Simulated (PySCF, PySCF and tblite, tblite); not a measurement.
# C3H11ClGeSi: conformers and averaged spectra, part 3 of 4

PySCF and tblite. Atoms count from 0. The steps go on from the part before.

## 6. GFN2-xTB relaxation, conformer 9

Job settings and geometry (Å):

```
{"job": {"xc": "GFN2-xTB", "basis": "xTB", "kind": "relax"}, "charge": 0, "multiplicity": 1}
C     -1.277800    -2.058900     0.206300
C      0.001000    -1.359800    -0.241900
Si     0.254500     0.376300     0.502600
Ge     2.278600     1.273700    -0.283500
C     -1.136300     1.562500    -0.077700
Cl    -2.672300     1.207600     0.760200
H     -1.292100    -2.176900     1.287000
H     -1.355400    -3.046300    -0.246000
H     -2.153400    -1.483400    -0.081000
H      0.860500    -1.979400     0.025400
H      0.004300    -1.286400    -1.332900
H      0.211100     0.338600     1.970600
H      2.745200     2.533600     0.424700
H      3.466600     0.335900    -0.155800
H      2.300500     1.669600    -1.751500
H     -1.337900     1.479300    -1.144200
H     -0.898400     2.601300     0.145200
```

Output:

```text
step      E/eV     max force
  0    -550.20276    0.276
  1    -550.20636    0.211
  2    -550.21041    0.157
  3    -550.21088    0.132
  4    -550.21163    0.068
  5    -550.21172    0.059
  6    -550.21187    0.017
  7    -550.21188    0.014
  8    -550.21190    0.006
  9    -550.21190    0.006
 10    -550.21191    0.005
 11    -550.21191    0.005
 12    -550.21192    0.004
 13    -550.21192    0.005
 14    -550.21192    0.005
 15    -550.21192    0.005
 16    -550.21193    0.004
```

The energy fell by 0.009 eV, and the atoms moved 0.01 Å (root mean square).

## 7. Shieldings, conformer 1: PBE0/pcSseg-1

Job settings and geometry (Å):

```
{"job": {"xc": "PBE0", "basis": "pcSseg-1", "kind": "nmr", "pop": true}, "charge": 0, "multiplicity": 1}
C     -0.580474     2.331874     0.161686
C      0.366316     1.376055    -0.551398
Si     0.508764    -0.280672     0.377038
Ge    -1.490628    -1.496014     0.524089
C      1.704007    -1.439012    -0.579647
Cl     1.184827    -3.107062    -0.242336
H     -0.678135     3.268222    -0.384564
H     -0.214560     2.557387     1.160374
H     -1.570466     1.888336     0.255467
H      0.000458     1.205018    -1.565983
H      1.346901     1.844225    -0.647227
H      1.115918    -0.053609     1.700066
H     -1.497932    -2.574296     1.558586
H     -2.692176    -0.665067     0.884661
H     -1.910449    -2.177190    -0.741595
H      2.738448    -1.355513    -0.260802
H      1.662183    -1.310652    -1.658324
```

Output:

```text
coarse grid: 62880 points
cycle   1  E = -2946.6182177516  dE = -3.802e-01  |g| = 8.838e-01  |ddm| = 3.715e+00
cycle   2  E = -2946.6035991416  dE =  1.462e-02  |g| = 8.622e-01  |ddm| = 9.462e-01
cycle   3  E = -2946.6823719909  dE = -7.877e-02  |g| = 9.031e-02  |ddm| = 5.941e-01
cycle   4  E = -2946.6837346590  dE = -1.363e-03  |g| = 2.865e-02  |ddm| = 1.097e-01
cycle   5  E = -2946.6839492578  dE = -2.146e-04  |g| = 5.337e-03  |ddm| = 3.169e-02
cycle   6  E = -2946.6839552095  dE = -5.952e-06  |g| = 1.596e-03  |ddm| = 6.465e-03
final grid: 129432 points
cycle   7  E = -2946.6839830860  dE =  2.595e-07  |g| = 2.003e-03  |ddm| = 4.107e-03
cycle   8  E = -2946.6839823041  dE =  7.819e-07  |g| = 2.735e-03  |ddm| = 4.391e-03
cycle   9  E = -2946.6839840011  dE = -1.697e-06  |g| = 1.760e-04  |ddm| = 2.432e-03
cycle  10  E = -2946.6839840090  dE = -7.972e-09  |g| = 2.615e-05  |ddm| = 1.925e-04
cycle  11  E = -2946.6839840091  dE = -9.140e-11  |g| = 3.035e-06  |ddm| = 2.098e-05
converged SCF energy = -2946.6839840091

GIAO shielding tensors (ppm)
atom      isotropic    diamagn.    paramagn.     s11        s22        s33       span
  0 C      175.528     246.655     -71.127    168.317    170.432    187.837     19.520
  1 C      177.280     253.261     -75.981    169.791    174.233    187.815     18.023
  2 Si     357.882     879.681    -521.799    281.209    379.283    413.155    131.946
  3 Ge    1717.283    2757.345   -1040.063   1688.752   1725.063   1738.034     49.282
  4 C      157.061     252.972     -95.911    134.625    143.712    192.847     58.222
  5 Cl     883.107    1146.262    -263.155    742.071    871.593   1035.656    293.585
  6 H       30.273      27.861       2.412     24.938     27.287     38.595     13.657
  7 H       30.810      29.414       1.396     26.353     28.868     37.210     10.856
  8 H       30.597      30.430       0.167     24.673     31.465     35.654     10.981
  9 H       30.840      32.372      -1.532     26.541     29.883     36.096      9.555
 10 H       30.780      31.134      -0.355     25.334     29.644     37.360     12.026
 11 H       27.047      29.167      -2.120     23.992     25.408     31.742      7.751
 12 H       28.412      29.491      -1.079     21.122     23.748     40.367     19.245
 13 H       28.721      29.916      -1.195     21.552     23.573     41.038     19.486
 14 H       28.468      29.821      -1.354     21.510     23.933     39.959     18.450
 15 H       28.608      29.550      -0.942     22.712     27.546     35.565     12.853
 16 H       28.942      30.773      -1.831     23.214     28.058     35.554     12.341
```

Run time: 38 s. Hardware: 1 thread of Arm Neoverse V1, shared host; peak memory 0.83 GiB.

In short: HOMO -7.91 eV, LUMO 0.06 eV; dipole 2.79 D.

## 8. Shieldings, conformer 2: PBE0/pcSseg-1

Job settings and geometry (Å):

```
{"job": {"xc": "PBE0", "basis": "pcSseg-1", "kind": "nmr", "pop": false}, "charge": 0, "multiplicity": 1}
C     -2.306174    -0.258488    -0.120546
C     -1.182044     0.640984    -0.618466
Si     0.346786     0.534974     0.512809
Ge     1.074843    -1.682071     0.712432
C      1.795582     1.460375    -0.339924
Cl     2.654589     0.266335    -1.344032
H     -2.629514     0.047287     0.872000
H     -1.967485    -1.293115    -0.063308
H     -3.165718    -0.218885    -0.787113
H     -0.908334     0.340105    -1.632176
H     -1.542279     1.668913    -0.682197
H      0.077294     1.225162     1.785915
H      0.306392    -2.482610     1.727646
H      0.939789    -2.494005    -0.538418
H      2.499223    -1.860680     1.131093
H      2.518265     1.851034     0.370541
H      1.481787     2.266714    -0.996168
```

Output:

```text
coarse grid: 62880 points
cycle   1  E = -2946.6183605142  dE = -3.802e-01  |g| = 8.860e-01  |ddm| = 3.703e+00
cycle   2  E = -2946.6013494808  dE =  1.701e-02  |g| = 8.689e-01  |ddm| = 9.719e-01
cycle   3  E = -2946.6832333141  dE = -8.188e-02  |g| = 9.124e-02  |ddm| = 6.155e-01
cycle   4  E = -2946.6846734811  dE = -1.440e-03  |g| = 2.975e-02  |ddm| = 1.080e-01
cycle   5  E = -2946.6848976269  dE = -2.241e-04  |g| = 5.789e-03  |ddm| = 3.060e-02
cycle   6  E = -2946.6849047488  dE = -7.122e-06  |g| = 1.642e-03  |ddm| = 7.238e-03
final grid: 129432 points
cycle   7  E = -2946.6849476823  dE =  3.459e-07  |g| = 2.119e-03  |ddm| = 4.583e-03
cycle   8  E = -2946.6849466933  dE =  9.890e-07  |g| = 2.946e-03  |ddm| = 5.154e-03
cycle   9  E = -2946.6849487771  dE = -2.084e-06  |g| = 1.662e-04  |ddm| = 2.828e-03
cycle  10  E = -2946.6849487845  dE = -7.409e-09  |g| = 2.629e-05  |ddm| = 2.094e-04
cycle  11  E = -2946.6849487846  dE = -1.082e-10  |g| = 3.779e-06  |ddm| = 2.255e-05
converged SCF energy = -2946.6849487846

GIAO shielding tensors (ppm)
atom      isotropic    diamagn.    paramagn.     s11        s22        s33       span
  0 C      175.200     247.164     -71.964    166.462    172.251    186.888     20.426
  1 C      178.646     252.796     -74.150    168.808    179.115    188.014     19.206
  2 Si     359.452     879.760    -520.309    302.492    384.747    391.116     88.624
  3 Ge    1712.877    2757.659   -1044.781   1682.680   1723.572   1732.380     49.700
  4 C      155.769     253.136     -97.367    136.130    144.884    186.294     50.164
  5 Cl     886.888    1147.378    -260.490    740.675    877.250   1042.739    302.064
  6 H       30.766      29.486       1.280     26.471     28.555     37.272     10.801
  7 H       30.763      30.592       0.171     24.772     32.114     35.402     10.629
  8 H       30.212      28.006       2.206     24.837     27.216     38.582     13.745
  9 H       30.600      31.975      -1.375     26.022     30.052     35.728      9.706
 10 H       30.687      30.872      -0.185     25.132     29.165     37.764     12.631
 11 H       26.992      29.301      -2.309     23.741     24.656     32.580      8.839
 12 H       28.727      29.791      -1.063     21.711     23.196     41.275     19.564
 13 H       28.456      29.965      -1.510     22.146     23.579     39.643     17.497
 14 H       28.453      29.747      -1.294     21.015     23.978     40.367     19.352
 15 H       28.757      29.695      -0.938     22.959     27.053     36.259     13.300
 16 H       28.845      30.391      -1.546     23.669     27.146     35.719     12.049
```

Run time: 31 s. Hardware: 1 thread of Arm Neoverse V1, shared host; peak memory 0.93 GiB.

Key values: HOMO -7.96 eV, LUMO 0.02 eV; dipole 2.38 D.

## 9. Shieldings, conformer 3: PBE0/pcSseg-1

Job settings and geometry (Å):

```
{"job": {"xc": "PBE0", "basis": "pcSseg-1", "kind": "nmr", "pop": false}, "charge": 0, "multiplicity": 1}
C      1.965941    -0.121875    -0.666335
C      1.278427    -0.997334     0.375340
Si    -0.531466    -0.477906     0.677894
Ge    -0.836508     1.840136     0.822105
C     -1.608378    -0.991708    -0.828622
Cl    -2.959436     0.165863    -0.919132
H      3.011148    -0.402943    -0.782937
H      1.928506     0.926086    -0.367697
H      1.480297    -0.217275    -1.635493
H      1.328396    -2.041483     0.064793
H      1.824824    -0.926161     1.316123
H     -1.064463    -1.209068     1.838610
H     -2.111545     2.273178     1.470412
H      0.221506     2.544006     1.628533
H     -0.808914     2.562910    -0.488950
H     -2.041715    -1.983363    -0.735555
H     -1.083618    -0.931032    -1.778998
```

Output:

```text
coarse grid: 62880 points
cycle   1  E = -2946.6187122796  dE = -3.840e-01  |g| = 8.843e-01  |ddm| = 3.720e+00
cycle   2  E = -2946.6042115387  dE =  1.450e-02  |g| = 8.624e-01  |ddm| = 9.489e-01
cycle   3  E = -2946.6828494831  dE = -7.864e-02  |g| = 8.891e-02  |ddm| = 5.961e-01
cycle   4  E = -2946.6841717552  dE = -1.322e-03  |g| = 2.704e-02  |ddm| = 1.082e-01
cycle   5  E = -2946.6843651497  dE = -1.934e-04  |g| = 5.052e-03  |ddm| = 3.205e-02
cycle   6  E = -2946.6843704673  dE = -5.318e-06  |g| = 1.329e-03  |ddm| = 5.955e-03
final grid: 129432 points
cycle   7  E = -2946.6843645074  dE =  3.387e-08  |g| = 1.558e-03  |ddm| = 3.633e-03
cycle   8  E = -2946.6843641974  dE =  3.100e-07  |g| = 1.999e-03  |ddm| = 3.131e-03
cycle   9  E = -2946.6843650168  dE = -8.194e-07  |g| = 1.575e-04  |ddm| = 1.693e-03
cycle  10  E = -2946.6843650231  dE = -6.283e-09  |g| = 2.731e-05  |ddm| = 1.576e-04
cycle  11  E = -2946.6843650233  dE = -1.510e-10  |g| = 3.264e-06  |ddm| = 2.727e-05
converged SCF energy = -2946.6843650233

GIAO shielding tensors (ppm)
atom      isotropic    diamagn.    paramagn.     s11        s22        s33       span
  0 C      175.022     248.086     -73.065    165.280    174.393    185.392     20.112
  1 C      178.698     252.398     -73.700    176.938    177.957    181.198      4.260
  2 Si     357.481     879.456    -521.976    286.422    387.337    398.683    112.261
  3 Ge    1714.827    2757.591   -1042.764   1703.232   1709.901   1731.348     28.116
  4 C      158.247     252.996     -94.749    132.541    144.940    197.260     64.720
  5 Cl     883.470    1146.583    -263.113    737.391    874.813   1038.206    300.815
  6 H       30.211      28.462       1.749     24.747     27.279     38.608     13.861
  7 H       30.685      31.073      -0.388     24.986     31.715     35.356     10.369
  8 H       30.694      31.138      -0.445     26.071     30.056     35.954      9.884
  9 H       30.948      30.849       0.099     26.270     28.673     37.900     11.631
 10 H       30.968      30.720       0.249     26.286     28.481     38.137     11.850
 11 H       26.880      28.758      -1.878     23.799     24.730     32.110      8.311
 12 H       28.424      29.514      -1.090     20.963     23.813     40.495     19.532
 13 H       28.811      29.870      -1.059     21.816     23.246     41.371     19.556
 14 H       28.350      29.895      -1.545     21.960     23.769     39.321     17.361
 15 H       28.635      29.475      -0.839     22.581     27.417     35.909     13.328
 16 H       28.771      31.228      -2.457     23.227     27.754     35.331     12.104
```

It took 33 s on 1 thread of Arm Neoverse V1, shared host; peak memory 0.93 GiB.

In short: HOMO -7.96 eV, LUMO 0.06 eV; dipole 2.79 D.

## 10. Shieldings, conformer 4: PBE0/pcSseg-1

Job settings and geometry (Å):

```
{"job": {"xc": "PBE0", "basis": "pcSseg-1", "kind": "nmr", "pop": false}, "charge": 0, "multiplicity": 1}
C      1.910826    -0.683271    -0.154240
C      0.940469    -0.893953     1.003205
Si    -0.762629    -0.094399     0.687808
Ge    -0.611237     2.142668     0.004305
C     -1.593421    -0.995894    -0.796839
Cl    -1.396150     0.024602    -2.244595
H      1.520896    -1.119129    -1.071493
H      2.874335    -1.143884     0.057461
H      2.074364     0.380288    -0.325379
H      0.821075    -1.963023     1.186421
H      1.371327    -0.469608     1.911331
H     -1.622371    -0.325519     1.860777
H     -1.897227     2.729463    -0.485434
H     -0.202701     3.073865     1.113621
H      0.378187     2.444327    -1.076985
H     -2.662174    -1.132697    -0.656049
H     -1.150568    -1.961804    -1.023825
```

Output:

```text
coarse grid: 62880 points
cycle   1  E = -2946.6171615194  dE = -3.867e-01  |g| = 8.858e-01  |ddm| = 3.694e+00
cycle   2  E = -2946.6001540279  dE =  1.701e-02  |g| = 8.688e-01  |ddm| = 9.690e-01
cycle   3  E = -2946.6821187295  dE = -8.196e-02  |g| = 9.049e-02  |ddm| = 6.116e-01
cycle   4  E = -2946.6835570195  dE = -1.438e-03  |g| = 2.777e-02  |ddm| = 1.058e-01
cycle   5  E = -2946.6837544212  dE = -1.974e-04  |g| = 5.456e-03  |ddm| = 3.002e-02
cycle   6  E = -2946.6837606806  dE = -6.259e-06  |g| = 1.359e-03  |ddm| = 6.451e-03
final grid: 129432 points
cycle   7  E = -2946.6837296922  dE =  1.549e-07  |g| = 1.693e-03  |ddm| = 3.884e-03
cycle   8  E = -2946.6837291340  dE =  5.583e-07  |g| = 2.311e-03  |ddm| = 3.878e-03
cycle   9  E = -2946.6837303561  dE = -1.222e-06  |g| = 1.548e-04  |ddm| = 2.133e-03
cycle  10  E = -2946.6837303622  dE = -6.131e-09  |g| = 2.555e-05  |ddm| = 1.673e-04
cycle  11  E = -2946.6837303623  dE = -1.055e-10  |g| = 2.662e-06  |ddm| = 1.984e-05
converged SCF energy = -2946.6837303623

GIAO shielding tensors (ppm)
atom      isotropic    diamagn.    paramagn.     s11        s22        s33       span
  0 C      175.578     247.604     -72.026    167.805    173.821    185.108     17.303
  1 C      177.575     251.738     -74.163    174.793    175.772    182.159      7.366
  2 Si     356.161     879.308    -523.147    296.634    373.882    397.967    101.333
  3 Ge    1724.223    2756.897   -1032.674   1707.374   1730.087   1735.208     27.835
  4 C      156.585     253.066     -96.481    135.085    146.062    188.610     53.525
  5 Cl     863.799    1147.795    -283.995    717.779    848.219   1025.399    307.620
  6 H       30.526      30.837      -0.311     25.437     30.672     35.468     10.031
  7 H       30.224      28.429       1.795     24.784     27.263     38.626     13.842
  8 H       30.484      30.843      -0.359     24.960     31.281     35.212     10.252
  9 H       30.785      30.624       0.162     26.217     28.234     37.905     11.688
 10 H       30.865      30.615       0.249     26.393     28.160     38.041     11.649
 11 H       26.836      28.881      -2.046     23.743     24.133     32.632      8.889
 12 H       28.462      29.569      -1.107     20.938     24.011     40.437     19.498
 13 H       28.880      29.422      -0.542     21.967     22.775     41.898     19.931
 14 H       28.210      29.710      -1.501     21.673     23.948     39.009     17.336
 15 H       28.633      29.655      -1.022     22.648     26.914     36.336     13.688
 16 H       28.811      30.890      -2.080     24.125     26.988     35.320     11.195
```

Wall time 30 s (1 thread of Arm Neoverse V1, shared host); peak memory 0.93 GiB.

Key values: HOMO -7.96 eV, LUMO -0.01 eV; dipole 2.42 D.

## 11. Shieldings, conformer 5: PBE0/pcSseg-1

Job settings and geometry (Å):

```
{"job": {"xc": "PBE0", "basis": "pcSseg-1", "kind": "nmr", "pop": false}, "charge": 0, "multiplicity": 1}
C      2.469410    -0.131625    -0.330477
C      1.230826    -0.774543     0.281300
Si    -0.399120    -0.135742    -0.469716
Ge    -2.334757    -0.971772     0.548612
C     -0.511322     1.765335    -0.207979
Cl    -2.241110     2.174479    -0.083709
H      2.506553    -0.316595    -1.401027
H      3.376537    -0.535544     0.115690
H      2.461762     0.944428    -0.172769
H      1.282668    -1.855175     0.141754
H      1.233496    -0.604023     1.360069
H     -0.391491    -0.355877    -1.925852
H     -2.668858    -0.376336     1.880565
H     -3.580571    -0.811842    -0.261348
H     -2.291408    -2.448138     0.830391
H     -0.104188     2.344969    -1.031588
H     -0.045426     2.100031     0.716174
```

Output:

```text
coarse grid: 62880 points
cycle   1  E = -2946.6184539520  dE = -3.869e-01  |g| = 8.837e-01  |ddm| = 3.716e+00
cycle   2  E = -2946.6021014449  dE =  1.635e-02  |g| = 8.658e-01  |ddm| = 9.496e-01
cycle   3  E = -2946.6825138435  dE = -8.041e-02  |g| = 9.235e-02  |ddm| = 6.026e-01
cycle   4  E = -2946.6840177868  dE = -1.504e-03  |g| = 2.744e-02  |ddm| = 1.161e-01
cycle   5  E = -2946.6842156899  dE = -1.979e-04  |g| = 5.062e-03  |ddm| = 3.287e-02
cycle   6  E = -2946.6842210217  dE = -5.332e-06  |g| = 1.357e-03  |ddm| = 6.125e-03
final grid: 129432 points
cycle   7  E = -2946.6842476827  dE =  3.630e-08  |g| = 1.590e-03  |ddm| = 3.601e-03
cycle   8  E = -2946.6842474144  dE =  2.683e-07  |g| = 2.008e-03  |ddm| = 3.114e-03
cycle   9  E = -2946.6842482042  dE = -7.898e-07  |g| = 1.465e-04  |ddm| = 1.644e-03
cycle  10  E = -2946.6842482097  dE = -5.452e-09  |g| = 2.878e-05  |ddm| = 1.570e-04
cycle  11  E = -2946.6842482099  dE = -1.837e-10  |g| = 3.212e-06  |ddm| = 2.931e-05
converged SCF energy = -2946.6842482099

GIAO shielding tensors (ppm)
atom      isotropic    diamagn.    paramagn.     s11        s22        s33       span
  0 C      174.778     246.250     -71.472    165.448    170.627    188.258     22.810
  1 C      176.336     253.311     -76.975    168.354    177.356    183.297     14.942
  2 Si     358.721     879.726    -521.005    289.219    379.663    407.281    118.063
  3 Ge    1709.689    2756.967   -1047.278   1694.423   1703.945   1730.701     36.278
  4 C      156.691     252.939     -96.248    134.559    143.204    192.311     57.751
  5 Cl     886.801    1146.372    -259.570    759.300    866.917   1034.187    274.886
  6 H       30.743      29.256       1.487     26.172     28.964     37.091     10.919
  7 H       30.221      27.720       2.501     24.729     27.372     38.562     13.833
  8 H       30.918      30.289       0.629     25.521     31.027     36.207     10.686
  9 H       30.878      31.364      -0.486     25.006     30.303     37.325     12.319
 10 H       30.766      32.431      -1.665     25.830     30.723     35.745      9.915
 11 H       27.070      29.145      -2.075     24.516     25.129     31.564      7.048
 12 H       28.429      29.725      -1.296     21.467     24.120     39.700     18.234
 13 H       28.413      29.441      -1.028     21.102     23.839     40.299     19.197
 14 H       28.883      29.629      -0.746     22.029     23.079     41.541     19.512
 15 H       28.480      30.172      -1.692     22.257     28.021     35.164     12.906
 16 H       28.863      31.227      -2.364     22.786     28.281     35.522     12.736
```

Run time: 31 s. Hardware: 1 thread of Arm Neoverse V1, shared host; peak memory 0.83 GiB.

In short: HOMO -7.94 eV, LUMO 0.00 eV; dipole 2.87 D.

(Continued in part 4 of 4.)
